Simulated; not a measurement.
# Cs3LaF2: from a guess to a relaxed structure, part 3 of 4

Aim: relax a trial structure of Cs3LaF2 and see where it ends.

DFT PBE, scalar-relativistic, plane waves, PAW. Earlier steps stand in the parts before.

## Step 4: Final relaxation

The end of the coarse run is made exact in the group found at a tolerance of 0.06 Å and reduced to its primitive cell.

The input, input.yaml:

```yaml
crystal:
  lattice:
    - [6.1162995982, 0.0, 0.0]
    - [0.0, 6.1162995982, 0.0]
    - [0.0, 0.0, 8.3885646591]
  atoms:
    - { symbol: Cs, position: [0.0, 0.5, 0.0] }
    - { symbol: Cs, position: [0.5, 0.0, 0.0] }
    - { symbol: Cs, position: [0.5, 0.5, 0.5] }
    - { symbol: La, position: [0.5, 0.5, 0.0] }
    - { symbol: F, position: [0.0, 0.0, 0.5] }
    - { symbol: F, position: [0.0, 0.0, 0.0] }
basis:
  ecutwfc: 420
kpoints:
  mp_grid: { grid: [6, 6, 6] }
hamiltonian:
  xc: pbe
scf:
  occupations: { method: gaussian, width: 0.1 }
output:
  forces: true
  stress: true
  eigenvalues: true
relax:
  adjacent_minimum: "off"
  f_tol: 0.01
  max_steps: 80
  cell: { stress_tol: 0.05 }
```

Started as:

```console
dft run input.yaml --threads 1 --pin off --max-ram 2560MiB --backend cpu --events-out ev --progress --plain --runs-dir out
```

The log of the run:

```text
Warning: RAYON_NUM_THREADS=1 ignored (pool sized by the plan → 1); use --threads N
[... 10 set-up lines as earlier in the session ...]
Crystal: 6 atoms, lattice volume = 313.809 Å³
Basis set: ecut = 420 eV, 6129 PW (Γ), exchange–correlation on 90×90×120 points (8 copies of the dense FFT grid, shifted against one another)
Bands: 32, of which v1, the nominal top of the filled ones, is band 26 counted from 1 (25 counted from 0)
[... 1 set-up line as earlier in the session ...]
Space group: P4/mmm (ITA 123), of the structure as read, at distance tolerance 6.8e-5 Å
k-points: 40 of 216
[... 10 set-up lines as earlier in the session ...]
SCF iter   1: F=—  HF=-24876.834165 eV  |F-HF|=—  |Δ(HF+E_count)|=         —  Δρ=1.38e-2  dr2=2.19e0  ethr=1.77e-3  ⟨swp⟩=7.6  Hψ=6613  notcnv=0
preconditioner: auto → LDOS  [metal: Δε(μ)=0.011 eV  Ē_g=7.733 eV  σ=0.100 eV  W_gap=0.06  n_scr=36 (ndim 8)  ℏωp=12.2 eV  f_vac=0.291  D(μ)=8.56/eV (n_scr^D=56)  β→1.0]
SCF iter   2: F=—  HF=-24876.507604 eV  |F-HF|=—  |Δ(HF+E_count)|=   3.27e-1  Δρ=2.67e-2  dr2=2.16e0  ethr=1.77e-3  ⟨swp⟩=6.5  Hψ=3726  notcnv=0  defer=23
SCF iter   3: F=—  HF=-24876.274619 eV  |F-HF|=—  |Δ(HF+E_count)|=   2.33e-1  Δρ=5.97e-3  dr2=2.59e-1  ethr=1.77e-3  ⟨swp⟩=4.7  Hψ=3261  notcnv=0  defer=7
SCF iter   4: F=—  HF=-24876.254437 eV  |F-HF|=—  |Δ(HF+E_count)|=   2.02e-2  Δρ=2.81e-3  dr2=8.16e-2  ethr=4.99e-4  ⟨swp⟩=3.3  Hψ=2219  notcnv=0  defer=10
SCF iter   5: F=—  HF=-24876.246904 eV  |F-HF|=—  |Δ(HF+E_count)|=   7.53e-3  Δρ=3.28e-3  dr2=3.07e-2  ethr=1.57e-4  ⟨swp⟩=4.2  Hψ=2814  notcnv=0  defer=12
SCF iter   6: F=—  HF=-24876.243994 eV  |F-HF|=—  |Δ(HF+E_count)|=   2.91e-3  Δρ=1.41e-3  dr2=6.65e-3  ethr=5.90e-5  ⟨swp⟩=2.3  Hψ=2679  notcnv=0  defer=10
SCF iter   7: F=—  HF=-24876.244660 eV  |F-HF|=—  |Δ(HF+E_count)|=   6.66e-4  Δρ=2.90e-4  dr2=5.29e-4  ethr=1.28e-5  ⟨swp⟩=2.0  Hψ=2388  notcnv=0  defer=11
SCF iter   8: F=—  HF=-24876.244772 eV  |F-HF|=—  |Δ(HF+E_count)|=   1.12e-4  Δρ=1.39e-4  dr2=5.91e-5  ethr=1.02e-6  ⟨swp⟩=2.1  Hψ=2356  notcnv=0  defer=10
SCF iter   9: F=—  HF=-24876.244597 eV  |F-HF|=—  |Δ(HF+E_count)|=   1.75e-4  Δρ=4.54e-5  dr2=9.78e-6  ethr=1.14e-7  ⟨swp⟩=2.0  Hψ=2299  notcnv=0  defer=12
SCF iter  10: F=—  HF=-24876.244605 eV  |F-HF|=—  |Δ(HF+E_count)|=   8.35e-6  Δρ=7.70e-6  dr2=2.58e-7  ethr=1.88e-8  ⟨swp⟩=2.0  Hψ=2010  notcnv=0  defer=12
SCF iter  11: F=-24876.244606 eV  HF=-24876.244606 eV  |F-HF|=6.90e-9  |Δ(HF+E_count)|=   1.42e-7  Δρ=3.03e-6  dr2=2.82e-8  ethr=1.92e-10  ⟨swp⟩=12.7  Hψ=7617  notcnv=0
SCF 1 converged in 11 iterations: F = -24876.244606 eV  dr2 = 2.82e-8
relax step   1: F+E_penalty+E_count = -24876.24460552 eV  Δ(F+E_penalty+E_count) = +0.000e0 eV  max|allowed force component| = 1.070e-29 eV/Å  Δτ_max = 0.0000 Å  P = -0.126 GPa  Ω = 313.809 Å³  (11 SCF iters, dr2 threshold 1.00e-7 eV, accepted)
Crystal: 6 atoms, lattice volume = 311.631 Å³
Basis set: ecut = 420 eV, 6089 PW (Γ), exchange–correlation on 90×90×120 points (8 copies of the dense FFT grid, shifted against one another)
[... 2 set-up lines as earlier in the session ...]
iter 1 solved again at ethr=1.90e-5 eV; its pass at ethr=3.10e-3 eV (dr2=9.88e-3 eV) is discarded
SCF iter   1: F=—  HF=-24876.252020 eV  |F-HF|=—  |Δ(HF+E_count)|=         —  Δρ=1.22e-3  dr2=1.05e-2  ethr=1.90e-5  ⟨swp⟩=1.9  Hψ=7426  notcnv=0
preconditioner: auto → LDOS  [metal: Δε(μ)=0.054 eV  Ē_g=6.515 eV  σ=0.100 eV  W_gap=0.30  n_scr=36 (ndim 8)  ℏωp=12.3 eV  f_vac=0.272  D(μ)=5.45/eV (n_scr^D=28)  β→1.0]
SCF iter   2: F=—  HF=-24876.250979 eV  |F-HF|=—  |Δ(HF+E_count)|=   1.04e-3  Δρ=1.71e-3  dr2=6.80e-3  ethr=1.90e-5  ⟨swp⟩=2.2  Hψ=2384  notcnv=0
SCF iter   3: F=—  HF=-24876.249609 eV  |F-HF|=—  |Δ(HF+E_count)|=   1.37e-3  Δρ=4.49e-4  dr2=7.27e-4  ethr=1.31e-5  ⟨swp⟩=2.0  Hψ=2167  notcnv=0
SCF iter   4: F=—  HF=-24876.249549 eV  |F-HF|=—  |Δ(HF+E_count)|=   5.94e-5  Δρ=2.54e-4  dr2=3.23e-4  ethr=1.40e-6  ⟨swp⟩=2.0  Hψ=2270  notcnv=0
SCF iter   5: F=—  HF=-24876.249527 eV  |F-HF|=—  |Δ(HF+E_count)|=   2.25e-5  Δρ=1.02e-4  dr2=7.31e-5  ethr=6.21e-7  ⟨swp⟩=2.0  Hψ=1715  notcnv=0
SCF iter   6: F=—  HF=-24876.249361 eV  |F-HF|=—  |Δ(HF+E_count)|=   1.66e-4  Δρ=4.98e-5  dr2=9.91e-6  ethr=1.41e-7  ⟨swp⟩=2.6  Hψ=2313  notcnv=0
SCF iter   7: F=—  HF=-24876.249365 eV  |F-HF|=—  |Δ(HF+E_count)|=   4.16e-6  Δρ=1.97e-5  dr2=2.22e-6  ethr=1.91e-8  ⟨swp⟩=2.0  Hψ=2037  notcnv=0
SCF iter   8: F=—  HF=-24876.249366 eV  |F-HF|=—  |Δ(HF+E_count)|=   3.42e-7  Δρ=7.06e-6  dr2=2.53e-7  ethr=4.28e-9  ⟨swp⟩=2.0  Hψ=2189  notcnv=0
SCF iter   9: F=-24876.249366 eV  HF=-24876.249366 eV  |F-HF|=6.98e-9  |Δ(HF+E_count)|=   9.60e-8  Δρ=2.29e-6  dr2=3.34e-8  ethr=3.07e-10  ⟨swp⟩=7.3  Hψ=5937  notcnv=0
SCF 2 converged in 9 iterations: F = -24876.249366 eV  dr2 = 3.34e-8
relax step   2: F+E_penalty+E_count = -24876.24936590 eV  Δ(F+E_penalty+E_count) = -4.760e-3 eV  max|allowed force component| = 8.184e-30 eV/Å  Δτ_max = 0.0000 Å  P = -0.020 GPa  Ω = 311.631 Å³  energy of the carried Pulay correction = +1.062e-3 eV  (9 SCF iters, dr2 threshold 1.60e-7 eV, accepted)
Crystal: 6 atoms, lattice volume = 310.977 Å³
Basis set: ecut = 420 eV, 6049 PW (Γ), exchange–correlation on 90×90×120 points (8 copies of the dense FFT grid, shifted against one another)
iter 1 solved again at ethr=3.13e-6 eV; its pass at ethr=3.10e-3 eV (dr2=1.63e-3 eV) is discarded
SCF iter   1: F=—  HF=-24876.251334 eV  |F-HF|=—  |Δ(HF+E_count)|=         —  Δρ=5.16e-4  dr2=2.26e-3  ethr=3.13e-6  ⟨swp⟩=2.2  Hψ=6990  notcnv=0
preconditioner: auto → LDOS  [metal: Δε(μ)=0.055 eV  Ē_g=6.571 eV  σ=0.100 eV  W_gap=0.30  n_scr=36 (ndim 8)  ℏωp=12.3 eV  f_vac=0.273  D(μ)=5.41/eV (n_scr^D=28)  β→1.0]
SCF iter   2: F=—  HF=-24876.250930 eV  |F-HF|=—  |Δ(HF+E_count)|=   4.04e-4  Δρ=5.69e-4  dr2=8.15e-4  ethr=3.13e-6  ⟨swp⟩=2.0  Hψ=2355  notcnv=0
SCF iter   3: F=—  HF=-24876.250875 eV  |F-HF|=—  |Δ(HF+E_count)|=   5.54e-5  Δρ=4.17e-4  dr2=4.38e-4  ethr=1.57e-6  ⟨swp⟩=2.0  Hψ=2203  notcnv=0
SCF iter   4: F=—  HF=-24876.250806 eV  |F-HF|=—  |Δ(HF+E_count)|=   6.93e-5  Δρ=1.32e-4  dr2=9.17e-5  ethr=8.42e-7  ⟨swp⟩=2.0  Hψ=1960  notcnv=0
SCF iter   5: F=—  HF=-24876.250689 eV  |F-HF|=—  |Δ(HF+E_count)|=   1.17e-4  Δρ=5.91e-5  dr2=1.88e-5  ethr=1.76e-7  ⟨swp⟩=2.0  Hψ=1485  notcnv=0
SCF iter   6: F=—  HF=-24876.250629 eV  |F-HF|=—  |Δ(HF+E_count)|=   6.01e-5  Δρ=3.27e-5  dr2=3.58e-6  ethr=3.62e-8  ⟨swp⟩=2.1  Hψ=2052  notcnv=0
SCF iter   7: F=—  HF=-24876.250629 eV  |F-HF|=—  |Δ(HF+E_count)|=   8.47e-7  Δρ=1.09e-5  dr2=6.41e-7  ethr=6.88e-9  ⟨swp⟩=2.0  Hψ=2185  notcnv=0
SCF iter   8: F=—  HF=-24876.250630 eV  |F-HF|=—  |Δ(HF+E_count)|=   1.51e-7  Δρ=4.30e-6  dr2=1.12e-7  ethr=1.23e-9  ⟨swp⟩=2.0  Hψ=2153  notcnv=0
SCF iter   9: F=-24876.250630 eV  HF=-24876.250630 eV  |F-HF|=3.27e-11  |Δ(HF+E_count)|=   1.30e-8  Δρ=1.29e-6  dr2=1.12e-8  ethr=5.38e-11  ⟨swp⟩=8.1  Hψ=5941  notcnv=0
SCF 3 converged in 9 iterations: F = -24876.250630 eV  dr2 = 1.12e-8
relax step   3: F+E_penalty+E_count = -24876.25062957 eV  Δ(F+E_penalty+E_count) = -1.264e-3 eV  max|allowed force component| = 1.318e-29 eV/Å  Δτ_max = 0.0000 Å  P = +0.046 GPa  Ω = 310.977 Å³  energy of the carried Pulay correction = +1.370e-3 eV  (9 SCF iters, dr2 threshold 2.80e-8 eV, accepted)
Crystal: 6 atoms, lattice volume = 313.289 Å³
iter 1 solved again at ethr=1.18e-5 eV; its pass at ethr=3.10e-3 eV (dr2=6.11e-3 eV) is discarded
SCF iter   1: F=—  HF=-24876.251878 eV  |F-HF|=—  |Δ(HF+E_count)|=         —  Δρ=1.13e-3  dr2=6.02e-3  ethr=1.18e-5  ⟨swp⟩=2.0  Hψ=6960  notcnv=0
preconditioner: auto → LDOS  [metal: Δε(μ)=0.037 eV  Ē_g=6.641 eV  σ=0.100 eV  W_gap=0.21  n_scr=36 (ndim 8)  ℏωp=12.2 eV  f_vac=0.277  D(μ)=5.79/eV (n_scr^D=36)  β→1.0]
SCF iter   2: F=—  HF=-24876.252639 eV  |F-HF|=—  |Δ(HF+E_count)|=   7.61e-4  Δρ=2.10e-3  dr2=1.03e-2  ethr=1.16e-5  ⟨swp⟩=2.8  Hψ=2194  notcnv=0
SCF iter   3: F=—  HF=-24876.250686 eV  |F-HF|=—  |Δ(HF+E_count)|=   1.95e-3  Δρ=6.65e-4  dr2=1.23e-3  ethr=1.16e-5  ⟨swp⟩=2.0  Hψ=2150  notcnv=0
SCF iter   4: F=—  HF=-24876.250449 eV  |F-HF|=—  |Δ(HF+E_count)|=   2.38e-4  Δρ=2.44e-4  dr2=1.69e-4  ethr=2.37e-6  ⟨swp⟩=2.0  Hψ=2177  notcnv=0
SCF iter   5: F=—  HF=-24876.250431 eV  |F-HF|=—  |Δ(HF+E_count)|=   1.79e-5  Δρ=1.14e-4  dr2=4.98e-5  ethr=3.25e-7  ⟨swp⟩=2.0  Hψ=2118  notcnv=0
SCF iter   6: F=—  HF=-24876.250334 eV  |F-HF|=—  |Δ(HF+E_count)|=   9.70e-5  Δρ=2.84e-5  dr2=6.05e-6  ethr=9.58e-8  ⟨swp⟩=2.0  Hψ=1896  notcnv=0
SCF iter   7: F=—  HF=-24876.250272 eV  |F-HF|=—  |Δ(HF+E_count)|=   6.20e-5  Δρ=9.30e-6  dr2=2.86e-7  ethr=1.16e-8  ⟨swp⟩=2.0  Hψ=2097  notcnv=0
SCF iter   8: F=—  HF=-24876.250272 eV  |F-HF|=—  |Δ(HF+E_count)|=   2.75e-7  Δρ=4.14e-6  dr2=8.77e-8  ethr=5.51e-10  ⟨swp⟩=2.1  Hψ=2340  notcnv=0
SCF iter   9: F=-24876.250272 eV  HF=-24876.250272 eV  |F-HF|=4.57e-9  |Δ(HF+E_count)|=   1.03e-8  Δρ=7.83e-7  dr2=1.98e-9  ethr=3.19e-11  ⟨swp⟩=5.6  Hψ=6678  notcnv=0
SCF 4 converged in 9 iterations: F = -24876.250272 eV  dr2 = 1.98e-9
relax step   4: F+E_penalty+E_count = -24876.25027187 eV  Δ(F+E_penalty+E_count) = +3.577e-4 eV  max|allowed force component| = 7.889e-30 eV/Å  Δτ_max = 0.0000 Å  P = +0.022 GPa  Ω = 313.289 Å³  energy of the carried Pulay correction = +2.013e-4 eV  (9 SCF iters, dr2 threshold 1.66e-8 eV, accepted)
Crystal: 6 atoms, lattice volume = 315.657 Å³
Basis set: ecut = 420 eV, 6185 PW (Γ), exchange–correlation on 90×90×120 points (8 copies of the dense FFT grid, shifted against one another)
iter 1 solved again at ethr=1.22e-5 eV; its pass at ethr=3.10e-3 eV (dr2=6.32e-3 eV) is discarded
SCF iter   1: F=—  HF=-24876.250993 eV  |F-HF|=—  |Δ(HF+E_count)|=         —  Δρ=1.14e-3  dr2=6.17e-3  ethr=1.22e-5  ⟨swp⟩=2.0  Hψ=6989  notcnv=0
preconditioner: auto → LDOS  [metal: Δε(μ)=0.037 eV  Ē_g=6.629 eV  σ=0.100 eV  W_gap=0.20  n_scr=36 (ndim 8)  ℏωp=12.2 eV  f_vac=0.280  D(μ)=5.98/eV (n_scr^D=36)  β→1.0]
SCF iter   2: F=—  HF=-24876.251739 eV  |F-HF|=—  |Δ(HF+E_count)|=   7.46e-4  Δρ=2.09e-3  dr2=1.03e-2  ethr=1.19e-5  ⟨swp⟩=2.8  Hψ=2190  notcnv=0
SCF iter   3: F=—  HF=-24876.249761 eV  |F-HF|=—  |Δ(HF+E_count)|=   1.98e-3  Δρ=6.42e-4  dr2=1.18e-3  ethr=1.19e-5  ⟨swp⟩=2.0  Hψ=2151  notcnv=0
SCF iter   4: F=—  HF=-24876.249536 eV  |F-HF|=—  |Δ(HF+E_count)|=   2.24e-4  Δρ=2.53e-4  dr2=1.83e-4  ethr=2.27e-6  ⟨swp⟩=2.0  Hψ=2181  notcnv=0
SCF iter   5: F=—  HF=-24876.249522 eV  |F-HF|=—  |Δ(HF+E_count)|=   1.45e-5  Δρ=1.13e-4  dr2=5.21e-5  ethr=3.52e-7  ⟨swp⟩=2.0  Hψ=2115  notcnv=0
SCF iter   6: F=—  HF=-24876.249435 eV  |F-HF|=—  |Δ(HF+E_count)|=   8.71e-5  Δρ=2.94e-5  dr2=6.80e-6  ethr=1.00e-7  ⟨swp⟩=2.0  Hψ=1933  notcnv=0
SCF iter   7: F=—  HF=-24876.249435 eV  |F-HF|=—  |Δ(HF+E_count)|=   4.30e-7  Δρ=1.05e-5  dr2=3.63e-7  ethr=1.31e-8  ⟨swp⟩=2.1  Hψ=2092  notcnv=0
SCF iter   8: F=—  HF=-24876.249374 eV  |F-HF|=—  |Δ(HF+E_count)|=   6.14e-5  Δρ=4.36e-6  dr2=1.00e-7  ethr=6.98e-10  ⟨swp⟩=2.1  Hψ=2340  notcnv=0
SCF iter   9: F=—  HF=-24876.249374 eV  |F-HF|=—  |Δ(HF+E_count)|=   2.79e-8  Δρ=8.55e-7  dr2=2.44e-9  ethr=1.93e-10  ⟨swp⟩=2.0  Hψ=2334  notcnv=0
SCF iter  10: F=—  HF=-24876.249374 eV  |F-HF|=—  |Δ(HF+E_count)|=   6.38e-9  Δρ=2.20e-7  dr2=2.42e-10  ethr=4.70e-12  ⟨swp⟩=2.5  Hψ=2342  notcnv=0
SCF iter  11: F=—  HF=-24876.249374 eV  |F-HF|=—  |Δ(HF+E_count)|=  2.26e-10  Δρ=8.84e-8  dr2=6.50e-11  ethr=1.00e-12  ⟨swp⟩=6.8  Hψ=6112  notcnv=0
SCF iter  12: F=-24876.249374 eV  HF=-24876.249374 eV  |F-HF|=7.28e-12  |Δ(HF+E_count)|=  3.64e-11  Δρ=7.61e-8  dr2=2.25e-11  ethr=1.00e-12  ⟨swp⟩=4.3  Hψ=4596  notcnv=0
SCF 5 converged in 12 iterations: F = -24876.249374 eV  dr2 = 2.25e-11
relax step   5: F+E_penalty+E_count = -24876.24937377 eV  Δ(F+E_penalty+E_count) = +8.981e-4 eV  max|allowed force component| = 8.004e-30 eV/Å  Δτ_max = 0.0000 Å  P = -0.000 GPa  Ω = 315.657 Å³  energy of the carried Pulay correction = -9.893e-4 eV  (12 SCF iters, accepted)
Initial wavefunctions: pseudopotential atomic-orbital guess (no wavefunctions were taken with the density)
iter 1 solved again at ethr=5.28e-7 eV; its pass at ethr=3.10e-3 eV (dr2=2.74e-4 eV) is discarded
SCF iter   1: F=—  HF=-24876.251130 eV  |F-HF|=—  |Δ(HF+E_count)|=         —  Δρ=7.23e-5  dr2=2.17e-6  ethr=5.28e-7  ⟨swp⟩=3.9  Hψ=10304  notcnv=0
preconditioner: auto → LDOS  [metal: Δε(μ)=0.028 eV  Ē_g=6.593 eV  σ=0.100 eV  W_gap=0.16  n_scr=36 (ndim 8)  ℏωp=12.2 eV  f_vac=0.279  D(μ)=5.88/eV (n_scr^D=36)  β→1.0]
SCF iter   2: F=—  HF=-24876.251044 eV  |F-HF|=—  |Δ(HF+E_count)|=   8.64e-5  Δρ=3.06e-5  dr2=1.78e-6  ethr=4.17e-9  ⟨swp⟩=2.7  Hψ=2497  notcnv=0
SCF iter   3: F=—  HF=-24876.251044 eV  |F-HF|=—  |Δ(HF+E_count)|=   2.44e-7  Δρ=2.20e-5  dr2=1.01e-6  ethr=3.42e-9  ⟨swp⟩=2.1  Hψ=2090  notcnv=0
SCF iter   4: F=—  HF=-24876.251044 eV  |F-HF|=—  |Δ(HF+E_count)|=   9.83e-8  Δρ=8.86e-6  dr2=1.66e-7  ethr=1.94e-9  ⟨swp⟩=2.0  Hψ=1960  notcnv=0
SCF iter   5: F=—  HF=-24876.251044 eV  |F-HF|=—  |Δ(HF+E_count)|=   2.36e-8  Δρ=1.88e-6  dr2=7.28e-9  ethr=3.20e-10  ⟨swp⟩=2.0  Hψ=2120  notcnv=0
SCF iter   6: F=—  HF=-24876.251044 eV  |F-HF|=—  |Δ(HF+E_count)|=  1.13e-10  Δρ=2.42e-7  dr2=1.66e-10  ethr=1.40e-11  ⟨swp⟩=2.0  Hψ=2199  notcnv=0
SCF iter   7: F=-24876.251044 eV  HF=-24876.251044 eV  |F-HF|=2.91e-11  |Δ(HF+E_count)|=  6.18e-11  Δρ=6.59e-8  dr2=3.39e-11  ethr=1.00e-12  ⟨swp⟩=5.4  Hψ=4968  notcnv=0
SCF 6 converged in 7 iterations: F = -24876.251044 eV  dr2 = 3.39e-11
relax step   6: F+E_penalty+E_count = -24876.25104360 eV  Δ(F+E_penalty+E_count) = -1.670e-3 eV  max|allowed force component| = 6.993e-30 eV/Å  Δτ_max = 0.0000 Å  P = +0.010 GPa  Ω = 315.657 Å³  stress off target by 3.60e-2 GPa  SCF on the basis re-selected at this cell (its energy is not comparable with the rows above)  (7 SCF iters)
basis re-selected at this cell: Δ(F+E_penalty+E_count) = -1.670e-3 eV, ΔP = +0.010 GPa vs the last step (what re-selecting the basis moved, of the pressure what is left beyond the Pulay correction that the steps carried, after the strain that the cell walked since its last selection, with what the two solves' SCF thresholds leave and, on support functions, any second-order correction that the steps lacked; it is no measure of the basis error at this ecutwfc). This SCF's stress stands 3.60e-2 GPa from its target on what of the cell is left free (relax.cell.stress_tol is 5.00e-2 GPa) and its largest allowed force component is 6.99e-30 eV/Å (relax.f_tol is 1.00e-2 eV/Å): within both
SCF converged after 7 iterations
Free energy (F): -24876.251044 eV
Harris-Foulkes:  -24876.251044 eV  (|F-HF|=2.91e-11)
Internal energy: -24876.221630 eV  (E = F + TS)
E sigma→0 (E₀):  -24876.236337 eV
Entropy (-TS):   -0.029414 eV (-4.902 meV/atom)
Fermi energy:    3.124615 eV
--- Per-component energies (eV) ---
  E_band       = -429.385035
  E_kinetic    = 1038.639148
  E_local      = -3700.560457  (includes V_loc(G=0)·N_el)
  E_nonlocal   = 330.603684
  E_hartree    = 1445.275280
  E_xc         = -823.991113
  E_vxc        = -734.496567  (∫ρ·V_xc dr)
  E_paw        = -21015.038493  (= ΣΔE_a)
  E_vpaw       = -254.125242  (= ΣTr[D̂ρ^β])
  E_aug_tail   = 0.004077  (compensation charges beyond the density's cutoff)
  E_ewald      = -2151.153755
  E_smearing   = -0.029414  (= −TS)
  E_closure    = -0.000000  (closes the sum)
  Σ components = -24876.251044   (vs F -24876.251044, Δ=0.00e0)
--- Forces (eV/Å), atoms counted from 1 ---
  atom   1  Cs     0.00000000    -0.00000000     0.00000000
  atom   2  Cs    -0.00000000     0.00000000     0.00000000
  atom   3  Cs     0.00000000    -0.00000000     0.00000000
  atom   4  La     0.00000000     0.00000000     0.00000000
  atom   5  F     -0.00000000     0.00000000     0.00000000
  atom   6  F      0.00000000     0.00000000     0.00000000
  max |Σ_I F_I| component: 1.72e-29 eV/Å
--- Stress (GPa, compression-positive) ---
       -0.003135       0.000000       0.000000
        0.000000      -0.003135       0.000000
        0.000000       0.000000       0.036034
  P = ⅓ Tr σ = 0.0099 GPa (0.099 kbar)
--- Band table (eV; the first three rows and the last of 40) ---
  k-point 0: bands = ["-30.4799", "-19.9408", "-19.8825", "-19.7908", "-18.1755", "-16.0567", "-14.7793", "-14.7793", "-14.0900", "-6.7535", "-6.6088", "-6.5985", "-6.5863", "-6.5863", "-6.5138", "-6.5138", "-6.3739", "-6.3739", "0.3231", "0.3231", "0.3347", "2.1077", "2.2475", "2.2475", "2.3304", "2.5714", "2.7626", "2.7626", "3.2886", "3.7165", "4.1959", "4.1959"]
  k-point 1: bands = ["-30.4799", "-19.9408", "-19.8825", "-19.7909", "-18.1755", "-16.0567", "-14.7793", "-14.7793", "-14.0895", "-6.7462", "-6.6213", "-6.5986", "-6.5852", "-6.5852", "-6.5150", "-6.5150", "-6.3740", "-6.3740", "0.3231", "0.3231", "0.3355", "2.1079", "2.2458", "2.2458", "2.3145", "2.7097", "2.7820", "2.7820", "3.2887", "3.7206", "4.1936", "4.1936"]
  k-point 2: bands = ["-30.4799", "-19.9407", "-19.8825", "-19.7911", "-18.1755", "-16.0567", "-14.7793", "-14.7793", "-14.0884", "-6.7247", "-6.6530", "-6.5987", "-6.5829", "-6.5829", "-6.5175", "-6.5175", "-6.3741", "-6.3741", "0.3231", "0.3231", "0.3367", "2.1083", "2.2427", "2.2427", "2.2967", "2.8220", "2.8220", "3.0519", "3.2889", "3.7353", "4.1851", "4.1851"]
  k-point 39: bands = ["-30.4750", "-20.0275", "-20.0275", "-19.7905", "-18.2305", "-16.0566", "-14.2414", "-14.2414", "-14.0758", "-7.6760", "-7.5156", "-6.7189", "-6.7189", "-6.6866", "-6.6758", "-6.5172", "-6.5172", "-6.0687", "-0.1926", "-0.1926", "0.2582", "2.2200", "2.2200", "2.3312", "3.8414", "3.8414", "3.8631", "3.8762", "3.9352", "4.0799", "4.0799", "4.1567"]
--- Relaxed structure (5 steps of the walk, 5 accepted, 1 SCFs on fresh bases) ---
  F+E_penalty+E_count = -24876.25104360 eV   max|allowed force component| = 6.993e-30 eV/Å   (the final SCF, on the basis selected at the relaxed cell)
  cell:  # Å, volume = 315.6568 Å³
    - [6.075157446567837, 0.0, 0.0]
    - [0.0, 6.075157446567837, 0.0]
    - [0.0, 0.0, 8.552637293394822]
  atoms:
    - { symbol: Cs, position: [-5.205478243968219e-36, 0.5, 0.0] }
    - { symbol: Cs, position: [0.5, -1.2304192544854421e-37, 0.0] }
    - { symbol: Cs, position: [0.5, 0.5, 0.49999999999999994] }
    - { symbol: La, position: [0.5, 0.5, 0.0] }
    - { symbol: F, position: [1.4174045430779252e-36, -1.2112002098335381e-37, 0.49999999999999994] }
    - { symbol: F, position: [2.0516330165907603e-36, -1.0009919089533238e-39, 0.0] }
```

Wall time 2.7 min (1 thread of Intel Xeon Platinum 8223CL at 3.00GHz (Skylake/Cascade Lake), shared host); peak memory 0.77 GiB.

Relaxation path:

| step | energy from step 1 (eV/cell) | largest force component (eV/Å) | pressure (GPa) | volume (Å³) |
| --- | --- | --- | --- | --- |
| 1 | 0.0000 | 0.0000 | -0.13 | 313.81 |
| 2 | -0.0048 | 0.0000 | -0.02 | 311.63 |
| 3 | -0.0060 | 0.0000 | 0.05 | 310.98 |
| 4 | -0.0057 | 0.0000 | 0.02 | 313.29 |
| 5 | -0.0048 | 0.0000 | 0.00 | 315.66 |
| 6 | -0.0064 | 0.0000 | 0.01 | 315.66 |

Step 1 is the start. Step 6 repeats the geometry before it on a plane-wave basis chosen anew for that cell, so its energy need not be comparable with the rows above.

|  | before | after | change |
| --- | --- | --- | --- |
| a (Å) | 6.116 | 6.075 | -0.7 % |
| b (Å) | 6.116 | 6.075 | -0.7 % |
| c (Å) | 8.389 | 8.553 | +2.0 % |
| volume (Å³/atom) | 52.30 | 52.61 | +0.6 % |
| shortest distance (Å) | 3.058 | 3.038 | -0.7 % |
| space group (0.01 Å) | P4/mmm | P4/mmm | same |

The run keeps the 16 symmetry operations of the start, so it could not have lowered the symmetry.

(Continued in part 4 of 4.)
